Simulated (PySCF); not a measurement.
# GeTe (SMILES [Ge][Te]): revPBE/def2-TZVP (core potential)

What is the vertical ionisation energy of GeTe at revPBE/def2-TZVP (core potential)? Input form: a Python script.

Program for the calculation: PySCF 2.14.0.

1 further run of the same task is left out (set aside as unsound or not needed).

## (1) The structure to begin with

GeTe has 2 atoms, charge 0, and is taken as a singlet. As SMILES, `[Ge][Te]`. The bond length is the measured one.

Bond lengths: Ge1–Te2 2.340 Å.

## (2) A single-point energy at revPBE/def2-TZVP (core potential)

job.py

```python
from pyscf import gto, dft

mol = gto.M(
    atom=[
    ('Ge', (0.000000, 0.000000, 0.000000)),
    ('Te', (0.000000, 0.000000, 2.340165)),
],
    ecp={'Te': 'def2-svp'},
    verbose=3,
    basis='def2-tzvp',
    max_memory=1860,
    spin=0,
)

myscf = dft.RKS(mol)
myscf.xc = 'revpbe'
myscf.conv_tol = 1e-10
myscf.grids.level = 5
myscf.kernel()
if not myscf.converged:
    myscf = myscf.newton().run(myscf.mo_coeff, myscf.mo_occ)

e_final = myscf.e_tot
print('E(%s) = %.9f' % ('REVPBE', e_final))
```

Started as:

```console
$ OMP_NUM_THREADS=1 python job.py
```

Output:

```text
converged SCF energy = -2344.95383342717
E(REVPBE) = -2344.953833427
```

It took 9.9 s on 1 thread of Arm Neoverse V2, shared host; peak memory 0.47 GiB.

## (3) The doublet cation

run.py

```python
from pyscf import gto, dft

mol = gto.M(
    atom='''
Ge   0.000000   0.000000   0.000000
Te   0.000000   0.000000   2.340165
''',
    charge=1,
    ecp={'Te': 'def2-svp'},
    verbose=3,
    basis='def2-tzvp',
    spin=1,
    max_memory=1860,
)

mf = dft.UKS(mol)
mf.xc = 'revpbe'
mf.grids.level = 5
mf.conv_tol = 1e-10
mf.kernel()
if not mf.converged:
    mf = mf.newton().run(mf.mo_coeff, mf.mo_occ)

e_tot = mf.e_tot
print('E = %.10f Eh' % e_tot)
```

Started as:

```console
$ OMP_NUM_THREADS=1 python run.py
```

Output:

```text
WARN: HOMO -0.647289730581406 >= LUMO -0.647289730581392

WARN: HOMO -0.450003498404646 >= LUMO -0.450003498404627

WARN: HOMO -0.448873938274296 >= LUMO -0.448233970950446

converged SCF energy = -2344.62110039159  <S^2> = 0.75422047  2S+1 = 2.004216
E = -2344.6211003916 Eh
```

It took 19 s on 1 thread of Arm Neoverse V2, shared host; peak memory 0.48 GiB.

## (4) Summary of results

Level: revPBE/def2-TZVP (core potential).

| quantity | value |
| --- | --- |
| singlet GeTe: total energy | -2344.95383 Eh |
| singlet GeTe: dipole moment | 1.01 D |
| singlet GeTe: HOMO energy | -6.11 eV |
| singlet GeTe: LUMO energy | -3.17 eV |
| singlet GeTe: HOMO–LUMO gap | 2.95 eV |
| doublet cation: total energy | -2344.62110 Eh |
| doublet cation: HOMO energy (highest over α and β) | -12.22 eV |
| doublet cation: LUMO energy (lowest over α and β) | -12.00 eV |
| doublet cation: ⟨S²⟩ | 0.754 |
| vertical ionisation energy (to the doublet cation) | 9.054 eV |

The vertical ionisation energy comes to 9.05 eV (874 kJ/mol). The negative HOMO energy of the first species, 6.11 eV, lies 2.94 eV below that difference.
